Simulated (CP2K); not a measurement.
# PBE/TZV2P-MOLOPT-PBE-GTH (core potential) run of SnH2Cl2 (SMILES [Cl][SnH2][Cl])

Aim: the energy change on altering one bond length of SnH2Cl2 at PBE/TZV2P-MOLOPT-PBE-GTH (core potential), from 2 runs. 

The results are computed with CP2K 2026.2.

## (1) The molecule

The species is SnH2Cl2 (5 atoms), meant as a singlet with charge 0. SMILES: `[Cl][SnH2][Cl]`. Geometry: relaxed at PBE0-D4/def2-TZVP.

Bond lengths: Cl1–Sn2 2.316 Å, Sn2–Cl3 2.316 Å, Sn2–H4 1.695 Å, Sn2–H5 1.695 Å. Angles: Cl1–Sn2–Cl3 106.5°, Cl1–Sn2–H4 107.8°, Cl1–Sn2–H5 107.8°, Cl3–Sn2–H4 107.8°, Cl3–Sn2–H5 107.8°, H4–Sn2–H5 118.6°.

## (2) A single-point energy at PBE/TZV2P-MOLOPT-PBE-GTH (core potential)

molecule.xyz reads:

```xyz
5

Cl    -1.795300    -0.326200     1.206500
Sn     0.192400    -0.102900     0.038600
Cl    -0.250400     1.295500    -1.753900
H      0.602200    -1.626300    -0.582100
H      1.301000     0.686300     1.049400
```

qs.inp reads:

```
&GLOBAL
   PROJECT qs
   RUN_TYPE ENERGY
   PRINT_LEVEL MEDIUM
&END GLOBAL
&FORCE_EVAL
   METHOD QS
   &DFT
      BASIS_SET_FILE_NAME BASIS_MOLOPT_UZH
      POTENTIAL_FILE_NAME POTENTIAL_UZH
      # Quickstep
      &QS
         METHOD GPW
         EPS_DEFAULT 1.0E-10
      &END QS
      # plane-wave cutoff in Ry
      &MGRID
         CUTOFF 400
         REL_CUTOFF 50
         NGRIDS 4
      &END MGRID
      &POISSON
         PERIODIC NONE
         POISSON_SOLVER WAVELET
      &END POISSON
      # SCF settings
      &SCF
         SCF_GUESS ATOMIC
         EPS_SCF 1.0E-06
         MAX_SCF 150
         ADDED_MOS 5
         &DIAGONALIZATION
            ALGORITHM STANDARD
         &END DIAGONALIZATION
         &MIXING
            METHOD PULAY_MIXING
            ALPHA 0.3
            NBUFFER 8
         &END MIXING
      &END SCF
      &XC
         &XC_FUNCTIONAL PBE
         &END XC_FUNCTIONAL
      &END XC
      &PRINT
         &MOMENTS
            PERIODIC F
            REFERENCE COM
            MAX_MOMENT 1
         &END MOMENTS
         &MO ON
            ENERGIES T
            OCCUPATION_NUMBERS T
            NDIGITS 6
            &EACH
               QS_SCF 0
            &END EACH
            ADD_LAST NUMERIC
         &END MO
         &HIRSHFELD OFF
         &END HIRSHFELD
      &END PRINT
   &END DFT
   # atoms, cell and kinds
   &SUBSYS
      &CELL
         ABC 13.1 13.1 13.1
         PERIODIC NONE
      &END CELL
      &TOPOLOGY
         COORD_FILE_NAME molecule.xyz
         COORD_FILE_FORMAT XYZ
         &CENTER_COORDINATES
         &END CENTER_COORDINATES
      &END TOPOLOGY
      &KIND Cl
         BASIS_SET TZV2P-MOLOPT-PBE-GTH-q7
         POTENTIAL GTH-PBE-q7
      &END KIND
      &KIND Sn
         BASIS_SET TZV2P-MOLOPT-PBE-GTH-q14
         POTENTIAL GTH-PBE-q14
      &END KIND
      &KIND H
         BASIS_SET TZV2P-MOLOPT-PBE-GTH-q1
         POTENTIAL GTH-PBE-q1
      &END KIND
   &END SUBSYS
&END FORCE_EVAL
```

Launch:

```sh
$ OMP_NUM_THREADS=1 cp2k.psmp -i qs.inp -o qs.out
```

Output:

```text
CP2K| version string:                                       CP2K version 2026.2
[...]
 GLOBAL| Method name                                                        CP2K
[...]
 GLOBAL| Run type                                                         ENERGY
[...]
 DFT| Spin restricted Kohn-Sham (RKS) calculation                            RKS
 DFT| Multiplicity                                                             1
[...]
 DFT| Charge                                                                   0
[...]
 FUNCTIONAL| PBE:
 QS| Method:                                                                 GPW
[...]
 QS| Density cutoff [a.u.]:                                                200.0
[...]
 QS| Relative density cutoff [a.u.]:                                        25.0
[...]
                             - Atoms:                                          5
[...]
                             - Spherical basis functions:                    127
[...]
 Number of electrons:                                                         30
[...]
     1 NoMix/Diag. 0.30E+00   15.5     1.19255782       -98.5680378281 -9.86E+01
[...]
    17 Pulay/Diag. 0.30E+00   10.8     0.00000071       -98.7202670219  5.81E-07
  *** SCF run converged in    17 steps ***
[...]
  Overlap energy of the core charge distribution:               0.00000006068879
  Self energy of the core charge distribution:               -177.57191319186137
  Core Hamiltonian energy:                                     48.23714156858917
  Hartree energy:                                              45.34681167352649
  Exchange-correlation energy:                                -14.73230713281450
  Total energy:                                               -98.72026702187141
[...]
                     Mulliken Population Analysis
 #  Atom  Element  Kind  Atomic population                           Net charge
       1     Cl       1          7.371325                             -0.371325
       2     Sn       2         13.095513                              0.904487
       3     Cl       1          7.371320                             -0.371320
       4     H        3          1.080926                             -0.080926
       5     H        3          1.080916                             -0.080916
 # Total charge                             30.000000                 -0.000000
[...]
  Dipole moment [Debye]
    X=  0.2212808E+01 Y= -0.1069677E+01 Z=  0.5687000E+00  Total=      2.5227262
 ENERGY| Total FORCE_EVAL ( QS ) energy [hartree]            -98.720267021871408
[...]
```

Wall time 5.6 min (1 thread of Intel Xeon at 2.70GHz, shared host); peak memory 2.6 GiB.

## (3) The distorted shape

molecule.inp reads:

```
&GLOBAL
   PROJECT molecule
   RUN_TYPE ENERGY
   PRINT_LEVEL MEDIUM
&END GLOBAL

&FORCE_EVAL
   METHOD QS
   &DFT
      BASIS_SET_FILE_NAME BASIS_MOLOPT_UZH
      POTENTIAL_FILE_NAME POTENTIAL_UZH
      CHARGE 0
      MULTIPLICITY 1
      &QS
         METHOD GPW
         EPS_DEFAULT 1.0E-10
      &END QS
      &MGRID
         CUTOFF 400
         REL_CUTOFF 50
         NGRIDS 4
      &END MGRID
      ! no periodic images
      &POISSON
         PERIODIC NONE
         POISSON_SOLVER WAVELET
      &END POISSON
      &SCF
         SCF_GUESS ATOMIC
         EPS_SCF 1.0E-06
         MAX_SCF 150
         ADDED_MOS 5
         &DIAGONALIZATION
            ALGORITHM STANDARD
         &END DIAGONALIZATION
         &MIXING
            METHOD PULAY_MIXING
            ALPHA 0.2
            NBUFFER 4
         &END MIXING
      &END SCF
      &XC
         &XC_FUNCTIONAL PBE
         &END XC_FUNCTIONAL
      &END XC
      ! extra output
      &PRINT
         &MOMENTS
            PERIODIC F
            REFERENCE COM
            MAX_MOMENT 1
         &END MOMENTS
         &MO ON
            ENERGIES T
            OCCUPATION_NUMBERS T
            NDIGITS 6
            &EACH
               QS_SCF 0
            &END EACH
            ADD_LAST NUMERIC
         &END MO
         &HIRSHFELD OFF
         &END HIRSHFELD
      &END PRINT
   &END DFT
   &SUBSYS
      &CELL
         ABC [angstrom] 13.5 13.5 13.5
         PERIODIC NONE
      &END CELL
      &COORD
         Cl    -1.662464    -0.745706     1.744232
         Sn     0.325236    -0.522406     0.576332
         Cl    -0.250400     1.295500    -1.753900
         H      0.735036    -2.045806    -0.044368
         H      1.433836     0.266794     1.587132
      &END COORD
      &TOPOLOGY
         &CENTER_COORDINATES
         &END CENTER_COORDINATES
      &END TOPOLOGY
      &KIND Cl
         BASIS_SET TZV2P-MOLOPT-PBE-GTH-q7
         POTENTIAL GTH-PBE-q7
      &END KIND
      &KIND Sn
         BASIS_SET TZV2P-MOLOPT-PBE-GTH-q14
         POTENTIAL GTH-PBE-q14
      &END KIND
      &KIND H
         BASIS_SET TZV2P-MOLOPT-PBE-GTH-q1
         POTENTIAL GTH-PBE-q1
      &END KIND
   &END SUBSYS
&END FORCE_EVAL
```

Launch:

```sh
$ OMP_NUM_THREADS=1 cp2k.psmp -i molecule.inp > molecule.out 2>&1
```

Output:

```text
CP2K| version string:                                       CP2K version 2026.2
[...]
 GLOBAL| Method name                                                        CP2K
[...]
 GLOBAL| Run type                                                         ENERGY
[...]
 DFT| Spin restricted Kohn-Sham (RKS) calculation                            RKS
 DFT| Multiplicity                                                             1
[...]
 DFT| Charge                                                                   0
[...]
 FUNCTIONAL| PBE:
 QS| Method:                                                                 GPW
[...]
 QS| Density cutoff [a.u.]:                                                200.0
[...]
 QS| Relative density cutoff [a.u.]:                                        25.0
[...]
                             - Atoms:                                          5
[...]
                             - Spherical basis functions:                    127
[...]
 Number of electrons:                                                         30
[...]
     1 NoMix/Diag. 0.20E+00   24.2     1.14266511       -98.4657044221 -9.85E+01
[...]
    25 Pulay/Diag. 0.20E+00   22.8     0.00000071       -98.6752662992 -1.06E-06
  *** SCF run converged in    25 steps ***
[...]
  Overlap energy of the core charge distribution:               0.00000006002360
  Self energy of the core charge distribution:               -177.57191319186137
  Core Hamiltonian energy:                                     48.02383832962212
  Hartree energy:                                              45.51088956488730
  Exchange-correlation energy:                                -14.63808106186123
  Total energy:                                               -98.67526629918957
[...]
                     Mulliken Population Analysis
 #  Atom  Element  Kind  Atomic population                           Net charge
       1     Cl       1          7.326226                             -0.326226
       2     Sn       2         13.142338                              0.857662
       3     Cl       1          7.409543                             -0.409543
       4     H        3          1.060953                             -0.060953
       5     H        3          1.060940                             -0.060940
 # Total charge                             30.000000                 -0.000000
[...]
  Dipole moment [Debye]
    X=  0.2469165E+01 Y= -0.2814060E+01 Z=  0.2931410E+01  Total=      4.7548791
 ENERGY| Total FORCE_EVAL ( QS ) energy [hartree]            -98.675266299189573
[...]
```

It took 9.8 min on 1 thread of Intel Xeon at 2.70GHz, shared host; peak memory 2.8 GiB.

## (4) Summary of results

At PBE/TZV2P-MOLOPT-PBE-GTH (core potential):

```
                                                           quantity         value
                                          first shape: total energy  -98.72027 Eh
                                         first shape: dipole moment        2.52 D
                                           first shape: HOMO energy      -7.59 eV
                                           first shape: LUMO energy      -2.50 eV
                                         first shape: HOMO–LUMO gap       5.08 eV
                                      distorted shape: total energy  -98.67527 Eh
                                     distorted shape: dipole moment        4.75 D
                                       distorted shape: HOMO energy      -6.62 eV
                                       distorted shape: LUMO energy      -4.52 eV
                                     distorted shape: HOMO–LUMO gap       2.10 eV
energy change with the Sn2–Cl3 bond stretched from 2.316 to 3.011 Å      1.225 eV
```

With the Sn2–Cl3 bond stretched from 2.316 to 3.011 Å the energy rises by 1.22 eV (28 kcal/mol). The first shape isn't relaxed at this level, so the change isn't measured from a minimum.
